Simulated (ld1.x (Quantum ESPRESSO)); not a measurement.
# A TM potential for bromine, from input to tests, part 2 of 2

Task: generate the file, and judge it by its errors in other configurations, its logarithmic derivatives, its ghosts and its cutoff.

ld1.x (Quantum ESPRESSO) 7.5; PBE, non-relativistic. The steps go on from the part before.

**3. Configuration tests**

The input, Br.test.in:

```
 &input
   title='Br', zed=35., rel=0, dft='PBE', iswitch=2,
   config='[Ar] 3d10 4s2 4p2 4f-2'
 /
 &test
   file_pseudo='Br.UPF', nconf=8,
   configts(1)='3p6 3d10 4s2 4p2',
   configts(2)='3p6 3d10 4s2 4p5',
   configts(3)='3p6 3d10 4s2 4p4',
   configts(4)='3p6 3d10 4s2 4p3',
   configts(5)='3p6 3d10 4s2 4p1',
   configts(6)='3p6 3d10 4s2 4p4.5',
   configts(7)='3p6 3d10 4s1 4p5',
   configts(8)='3p6 3d10 4s1 4p6'
 /
```

The run is started by

```bash
$ ld1.x < Br.test.in > Br.test.out
```

Br.test.out, the pseudopotential blocks, each with the warnings that came before it:

```text
     Warning: convergence not achieved
     Warning: n=2, l=1 expected 0 nodes, found 1
     Warning: n=3, l=2 expected 0 nodes, found 1
     ---------------------- Testing the pseudopotential ----------------------

     Br

     atomic number is 35.00   valence charge is 23.00
     dft =PBE   lsd =0 sic =0 latt =0  beta=0.20 tr2=1.0E-14
     mesh =1213 r(mesh) =  98.95369 xmin = -7.00 dx = 0.01250

     n l     nl             e AE (Ry)        e PS (Ry)    De AE-PS (Ry)
     2 1     3P   1( 6.00)      -15.43219      -15.43219        0.00000
     3 2     3D   1(10.00)       -7.83240       -7.83240       -0.00000
     1 0     4S   1( 2.00)       -3.91157       -3.91157        0.00000
     3 1     4P   1( 2.00)       -2.92591       -3.00028        0.07438  !

     eps = 2.1E-11  iter =201

     Etot =   -5142.465661 Ry,   -2571.232831 Ha,  -69966.809685 eV
     Etotps =  -660.953518 Ry,    -330.476759 Ha,   -8992.730733 eV

     Ekin =     478.659463 Ry,     239.329731 Ha,    6512.493758 eV
     Encl =   -1325.117047 Ry,    -662.558523 Ha,  -18029.135893 eV
     Ehrt =     491.713853 Ry,     245.856926 Ha,    6690.107783 eV
     Ecxc =     -51.063788 Ry,     -25.531894 Ha,    -694.758233 eV
     Epseu=    -255.145998 Ry,    -127.572999 Ha,   -3471.438147 eV

     ---------------------- End of pseudopotential test ----------------------

     Warning: convergence not achieved
     ---------------------- Testing the pseudopotential ----------------------

     Br

     atomic number is 35.00   valence charge is 23.00
     dft =PBE   lsd =0 sic =0 latt =0  beta=0.20 tr2=1.0E-14
     mesh =1213 r(mesh) =  98.95369 xmin = -7.00 dx = 0.01250

     n l     nl             e AE (Ry)        e PS (Ry)    De AE-PS (Ry)
     2 1     3P   1( 6.00)      -12.61753      -12.53014       -0.08739  !
     3 2     3D   1(10.00)       -5.02360       -4.93738       -0.08622  !
     1 0     4S   1( 2.00)       -1.42741       -1.39368       -0.03373  !
     3 1     4P   1( 5.00)       -0.58032       -0.60019        0.01988  !

     eps = 3.9E-12  iter =201

     Etot =   -5147.557224 Ry,   -2573.778612 Ha,  -70036.083917 eV
     Etotps =  -666.179574 Ry,    -333.089787 Ha,   -9063.834846 eV
     dEtot_ae =      -5.091562 Ry
     dEtot_ps =      -5.226056 Ry,   Delta E=       0.134494 Ry

     Ekin =     482.281147 Ry,     241.140574 Ha,    6561.769291 eV
     Encl =   -1392.107341 Ry,    -696.053670 Ha,  -18940.585274 eV
     Ehrt =     552.062639 Ry,     276.031319 Ha,    7511.194847 eV
     Ecxc =     -53.380259 Ry,     -26.690130 Ha,    -726.275424 eV
     Epseu=    -255.035760 Ry,    -127.517880 Ha,   -3469.938286 eV

     ---------------------- End of pseudopotential test ----------------------

     Warning: convergence not achieved
     ---------------------- Testing the pseudopotential ----------------------

     Br

     atomic number is 35.00   valence charge is 23.00
     dft =PBE   lsd =0 sic =0 latt =0  beta=0.20 tr2=1.0E-14
     mesh =1213 r(mesh) =  98.95369 xmin = -7.00 dx = 0.01250

     n l     nl             e AE (Ry)        e PS (Ry)    De AE-PS (Ry)
     2 1     3P   1( 6.00)      -13.43954      -13.37559       -0.06395  !
     3 2     3D   1(10.00)       -5.84463       -5.78158       -0.06305  !
     1 0     4S   1( 2.00)       -2.17657       -2.15328       -0.02329  !
     3 1     4P   1( 4.00)       -1.28490       -1.31998        0.03509  !

     eps = 8.5E-12  iter =201

     Etot =   -5146.632507 Ry,   -2573.316253 Ha,  -70023.502502 eV
     Etotps =  -665.227575 Ry,    -332.613787 Ha,   -9050.882240 eV
     dEtot_ae =      -4.166845 Ry
     dEtot_ps =      -4.274057 Ry,   Delta E=       0.107212 Ry

     Ekin =     481.504678 Ry,     240.752339 Ha,    6551.204891 eV
     Encl =   -1372.619153 Ry,    -686.309577 Ha,  -18675.434971 eV
     Ehrt =     533.586980 Ry,     266.793490 Ha,    7259.820705 eV
     Ecxc =     -52.700993 Ry,     -26.350497 Ha,    -717.033541 eV
     Epseu=    -254.999087 Ry,    -127.499544 Ha,   -3469.439325 eV

     ---------------------- End of pseudopotential test ----------------------

     Warning: convergence not achieved
     ---------------------- Testing the pseudopotential ----------------------

     Br

     atomic number is 35.00   valence charge is 23.00
     dft =PBE   lsd =0 sic =0 latt =0  beta=0.20 tr2=1.0E-14
     mesh =1213 r(mesh) =  98.95369 xmin = -7.00 dx = 0.01250

     n l     nl             e AE (Ry)        e PS (Ry)    De AE-PS (Ry)
     2 1     3P   1( 6.00)      -14.38417      -14.34930       -0.03487  !
     3 2     3D   1(10.00)       -6.78734       -6.75297       -0.03437  !
     1 0     4S   1( 2.00)       -3.01080       -2.99864       -0.01216  !
     3 1     4P   1( 3.00)       -2.07246       -2.12550        0.05304  !

     eps = 7.6E-12  iter =201

     Etot =   -5144.959903 Ry,   -2572.479951 Ha,  -70000.745568 eV
     Etotps =  -663.511164 Ry,    -331.755582 Ha,   -9027.529281 eV
     dEtot_ae =      -2.494241 Ry
     dEtot_ps =      -2.557646 Ry,   Delta E=       0.063405 Ry

     Ekin =     480.303287 Ry,     240.151643 Ha,    6534.859128 eV
     Encl =   -1350.144836 Ry,    -675.072418 Ha,  -18369.656311 eV
     Ehrt =     513.282349 Ry,     256.641175 Ha,    6983.562127 eV
     Ecxc =     -51.918348 Ry,     -25.959174 Ha,    -706.385108 eV
     Epseu=    -255.033616 Ry,    -127.516808 Ha,   -3469.909117 eV

     ---------------------- End of pseudopotential test ----------------------

     Warning: convergence not achieved
     ---------------------- Testing the pseudopotential ----------------------

     Br

     atomic number is 35.00   valence charge is 23.00
     dft =PBE   lsd =0 sic =0 latt =0  beta=0.20 tr2=1.0E-14
     mesh =1213 r(mesh) =  98.95369 xmin = -7.00 dx = 0.01250

     n l     nl             e AE (Ry)        e PS (Ry)    De AE-PS (Ry)
     2 1     3P   1( 6.00)      -16.57146      -16.61214        0.04067  !
     3 2     3D   1(10.00)       -8.96755       -9.00767        0.04012  !
     1 0     4S   1( 2.00)       -4.86622       -4.87948        0.01326  !
     3 1     4P   1( 1.00)       -3.83317       -3.93288        0.09971  !

     eps = 3.5E+03  iter =201

     Etot =   -5139.090159 Ry,   -2569.545079 Ha,  -69920.883629 eV
     Etotps =  -657.491322 Ry,    -328.745661 Ha,   -8945.625163 eV
     dEtot_ae =       3.375503 Ry
     dEtot_ps =       3.462196 Ry,   Delta E=      -0.086693 Ry

     Ekin =     476.549193 Ry,     238.274596 Ha,    6483.782071 eV
     Encl =   -1297.808001 Ry,    -648.904000 Ha,  -17657.577392 eV
     Ehrt =     469.265575 Ry,     234.632788 Ha,    6384.683410 eV
     Ecxc =     -50.163027 Ry,     -25.081513 Ha,    -682.502749 eV
     Epseu=    -255.335062 Ry,    -127.667531 Ha,   -3474.010503 eV

     ---------------------- End of pseudopotential test ----------------------

     Warning: convergence not achieved
     ---------------------- Testing the pseudopotential ----------------------

     Br

     atomic number is 35.00   valence charge is 23.00
     dft =PBE   lsd =0 sic =0 latt =0  beta=0.20 tr2=1.0E-14
     mesh =1213 r(mesh) =  98.95369 xmin = -7.00 dx = 0.01250

     n l     nl             e AE (Ry)        e PS (Ry)    De AE-PS (Ry)
     2 1     3P   1( 6.00)      -13.01152      -12.93516       -0.07636  !
     3 2     3D   1(10.00)       -5.41720       -5.34190       -0.07530  !
     1 0     4S   1( 2.00)       -1.78974       -1.76118       -0.02856  !
     3 1     4P   1( 4.50)       -0.92078       -0.94796        0.02718  !

     eps = 5.8E-13  iter =201

     Etot =   -5147.183017 Ry,   -2573.591508 Ha,  -70030.992574 eV
     Etotps =  -665.793624 Ry,    -332.896812 Ha,   -9058.583735 eV
     dEtot_ae =      -4.717355 Ry
     dEtot_ps =      -4.840106 Ry,   Delta E=       0.122751 Ry

     Ekin =     481.945459 Ry,     240.972730 Ha,    6557.202020 eV
     Encl =   -1382.774580 Ry,    -691.387290 Ha,  -18813.606587 eV
     Ehrt =     543.101068 Ry,     271.550534 Ha,    7389.266468 eV
     Ecxc =     -53.056000 Ry,     -26.528000 Ha,    -721.863653 eV
     Epseu=    -255.009572 Ry,    -127.504786 Ha,   -3469.581982 eV

     ---------------------- End of pseudopotential test ----------------------

     Warning: convergence not achieved
     ---------------------- Testing the pseudopotential ----------------------

     Br

     atomic number is 35.00   valence charge is 23.00
     dft =PBE   lsd =0 sic =0 latt =0  beta=0.20 tr2=1.0E-14
     mesh =1213 r(mesh) =  98.95369 xmin = -7.00 dx = 0.01250

     n l     nl             e AE (Ry)        e PS (Ry)    De AE-PS (Ry)
     2 1     3P   1( 6.00)      -13.54710      -13.44374       -0.10336  !
     3 2     3D   1(10.00)       -5.95037       -5.84865       -0.10172  !
     1 0     4S   1( 1.00)       -2.23129       -2.20085       -0.03043  !
     3 1     4P   1( 5.00)       -1.32982       -1.35934        0.02951  !

     eps = 2.4E-11  iter =201

     Etot =   -5145.735886 Ry,   -2572.867943 Ha,  -70011.303350 eV
     Etotps =  -664.390147 Ry,    -332.195074 Ha,   -9039.488456 eV
     dEtot_ae =      -3.270224 Ry
     dEtot_ps =      -3.436629 Ry,   Delta E=       0.166405 Ry

     Ekin =     484.163910 Ry,     242.081955 Ha,    6587.385586 eV
     Encl =   -1371.001079 Ry,    -685.500539 Ha,  -18653.419952 eV
     Ehrt =     532.244116 Ry,     266.122058 Ha,    7241.550106 eV
     Ecxc =     -52.665811 Ry,     -26.332906 Ha,    -716.554869 eV
     Epseu=    -257.131283 Ry,    -128.565641 Ha,   -3498.449328 eV

     ---------------------- End of pseudopotential test ----------------------

     Warning: convergence not achieved
     ---------------------- Testing the pseudopotential ----------------------

     Br

     atomic number is 35.00   valence charge is 23.00
     dft =PBE   lsd =0 sic =0 latt =0  beta=0.20 tr2=1.0E-14
     mesh =1213 r(mesh) =  98.95369 xmin = -7.00 dx = 0.01250

     n l     nl             e AE (Ry)        e PS (Ry)    De AE-PS (Ry)
     2 1     3P   1( 6.00)      -12.72468      -12.60308       -0.12159  !
     3 2     3D   1(10.00)       -5.12897       -5.00921       -0.11976  !
     1 0     4S   1( 1.00)       -1.48082       -1.44156       -0.03926  !
     3 1     4P   1( 6.00)       -0.62172       -0.63795        0.01624  !

     eps = 4.1E-11  iter =201

     Etot =   -5146.704053 Ry,   -2573.352026 Ha,  -70024.475938 eV
     Etotps =  -665.380983 Ry,    -332.690491 Ha,   -9052.969461 eV
     dEtot_ae =      -4.238391 Ry
     dEtot_ps =      -4.427465 Ry,   Delta E=       0.189073 Ry

     Ekin =     484.832031 Ry,     242.416016 Ha,    6596.475834 eV
     Encl =   -1390.375533 Ry,    -695.187767 Ha,  -18917.022833 eV
     Ehrt =     550.611316 Ry,     275.305658 Ha,    7491.448597 eV
     Ecxc =     -53.341310 Ry,     -26.670655 Ha,    -725.745492 eV
     Epseu=    -257.107487 Ry,    -128.553743 Ha,   -3498.125566 eV

     ---------------------- End of pseudopotential test ----------------------
```

1 test gave no usable energy difference (3p6 3d10 4s2 4p1).

Excitation and ionisation energies from 3p6 3d10 4s2 4p2, with the error of the potential. A star marks tests that logged a warning.

| valence configuration | charge | ΔE all-electron (eV) | error AE − PS (meV) |
| --- | --- | --- | --- |
| 3p6 3d10 4s2 4p5 * | 0 | -69.274 | +1830 |
| 3p6 3d10 4s2 4p4 * | +1 | -56.693 | +1459 |
| 3p6 3d10 4s2 4p3 * | +2 | -33.936 | +863 |
| 3p6 3d10 4s2 4p4.5 * | +0.5 | -64.183 | +1670 |
| 3p6 3d10 4s1 4p5 * | +1 | -44.494 | +2264 |
| 3p6 3d10 4s1 4p6 * | 0 | -57.666 | +2572 |

**4. Logarithmic derivatives**

Taken from the files of the generation run. The phase is arctan(r·u′/u) with u = r·R, unwrapped, with energies in Ry. A pole is an energy at which the radial function vanishes at the test radius. The pseudo phase is shifted by a multiple of π to meet the all-electron one at the reference energy. Levels narrower than the energy grid can be missing from the poles. The last column is the largest difference on the grid between −1 and +1 Ry.

| channel | radius (bohr) | reference (Ry) | poles AE | poles PS | window around the reference with phases within 0.05 rad (Ry) | largest difference near zero (rad) |
| --- | --- | --- | --- | --- | --- | --- |
| s | 1.61 | -3.91 | 1.02 | -6.46, 1.11 | above -5.8 | 0.004 |
| p | 1.61 | -15.43 | -15.39, 2.89 | -15.39, 2.33 | below -4.3 | 0.049 |
| d | 1.61 | -7.83 | -7.71 | -7.71 | below -0.3 | 0.051 |
| f | 1.61 | 0.40 | none | none | the whole range | 0.000 |

Phases (rad) along the scan:

| E (Ry) | d AE | d PS | f AE | f PS |
| --- | --- | --- | --- | --- |
| -17.00 | 1.404 | 1.404 | 1.419 | 1.419 |
| -16.04 | 1.398 | 1.398 | 1.415 | 1.415 |
| -15.08 | 1.391 | 1.391 | 1.410 | 1.410 |
| -14.12 | 1.383 | 1.383 | 1.404 | 1.405 |
| -13.16 | 1.373 | 1.374 | 1.399 | 1.399 |
| -12.20 | 1.362 | 1.362 | 1.392 | 1.392 |
| -11.24 | 1.348 | 1.348 | 1.384 | 1.385 |
| -10.28 | 1.329 | 1.329 | 1.376 | 1.376 |
| -9.32 | 1.297 | 1.297 | 1.366 | 1.367 |
| -8.36 | 1.180 | 1.180 | 1.355 | 1.355 |
| -7.40 | -1.722 | -1.722 | 1.342 | 1.342 |
| -6.44 | -1.821 | -1.821 | 1.326 | 1.327 |
| -5.48 | -1.871 | -1.871 | 1.307 | 1.307 |
| -4.52 | -1.925 | -1.926 | 1.283 | 1.283 |
| -3.56 | -2.000 | -2.002 | 1.252 | 1.252 |
| -2.60 | -2.119 | -2.124 | 1.208 | 1.209 |
| -1.64 | -2.345 | -2.358 | 1.146 | 1.146 |
| -0.68 | -2.845 | -2.883 | 1.045 | 1.045 |
| 0.28 | -3.657 | -3.706 | 0.862 | 0.862 |
| 1.24 | -4.179 | -4.205 | 0.464 | 0.464 |
| 2.20 | -4.415 | -4.430 | -0.315 | -0.312 |
| 3.16 | -4.539 | -4.549 | -0.956 | -0.951 |
| 4.12 | -4.617 | -4.624 | -1.248 | -1.243 |

**5. Plane-wave convergence, by spherical Bessel functions**

A separate test, outside the generator: the pseudo-atom's Hamiltonian at the reference potential is diagonalised in spherical Bessel functions j_l(qr) that vanish at 20 bohr, with q² up to the cutoff.

All-electron valence levels (Ry): 4s -3.9116, 3p -15.4322, 4p -2.9259, 3d -7.8324. The lowest levels of each channel (Ry) by cutoff; the last column sums, over occupied levels, occupation times the distance from the level at 400 Ry. A positive value at high cutoff is not a bound level.

| cutoff (Ry) | s #1 | s #2 | p #1 | p #2 | d #1 | f #1 | Σ f·Δε (mRy) |
| --- | --- | --- | --- | --- | --- | --- | --- |
| 8 | -3.7969 | -1.4837 | -5.0493 | -1.4427 | -1.7251 | -0.6938 | 126707.2 |
| 15 | -3.8696 | -1.4978 | -7.7305 | -1.8524 | -2.0490 | -0.7040 | 106416.6 |
| 25 | -3.9194 | -2.8724 | -10.3848 | -2.1999 | -2.4400 | -0.7068 | 85815.6 |
| 40 | -5.7303 | -3.9045 | -12.7850 | -2.5252 | -2.9875 | -0.7081 | 65289.5 |
| 55 | -6.3977 | -3.9111 | -14.1836 | -2.7579 | -3.4051 | -0.7086 | 52243.0 |
| 90 | -6.4854 | -3.9117 | -15.2790 | -2.9746 | -4.3323 | -0.7087 | 35964.4 |
| 120 | -6.4904 | -3.9118 | -15.4197 | -2.9991 | -5.3491 | -0.7087 | 24901.7 |
| 180 | -6.4912 | -3.9119 | -15.4304 | -3.0003 | -7.2091 | -0.7087 | 6235.9 |
| 260 | -6.4912 | -3.9119 | -15.4319 | -3.0005 | -7.7954 | -0.7087 | 363.4 |
| 400 | -6.4912 | -3.9119 | -15.4322 | -3.0005 | -7.8316 | -0.7087 | 0.0 |

The sum stays within 10 mRy only somewhere over 300 Ry and within 1 mRy only somewhere over 300 Ry. The sum leaves out empty levels, which can need more. Ghost test: ghost state, bound below the all-electron valence or empty levels of the same l: s at -88.3 eV.

**6. Summary of results**

The summary covers parts 1 to 2.

| quantity | value |
| --- | --- |
| cutoffs for 10 and 1 mRy, occupied levels | over 300 Ry and over 300 Ry |
| bound ghosts | s at -88.32 eV |
| largest miss of a reference level | 1012 meV (4p) |
| largest test error (AE − PS) | +2572 meV, for 3p6 3d10 4s1 4p6 (one of 8 tests with a warning) (1 test unsolved) |
| largest phase difference near zero energy, channels read | 0.051 rad |

It has a bound ghost (s), a state that the atom doesn't have, and that rules the file out. Already in the reference configuration the 4p level is off by 1012 meV; it has no partial wave or projector of its own. By total energies transferability is poor: the largest error is 2572 meV on 57.7 eV, for 3p6 3d10 4s1 4p6. Of the tests 1 gave no usable energy difference, which is a warning in itself. The potential is very hard: the looser tolerance needs over 300 Ry. The slowest occupied level is 3d: taken alone it needs over 300 Ry to come within 1 mRy, against 230 Ry for 3p. Near zero energy the largest phase difference among the channels read is 0.05 rad, in the d channel. The pseudo curves have a pole with no partner nearby in the atom's: s at -6.46 Ry. All of this concerns the isolated atom, not yet a solid.

Time and hardware: the calculation behind this took 4.8 s on one thread (processor not recorded).
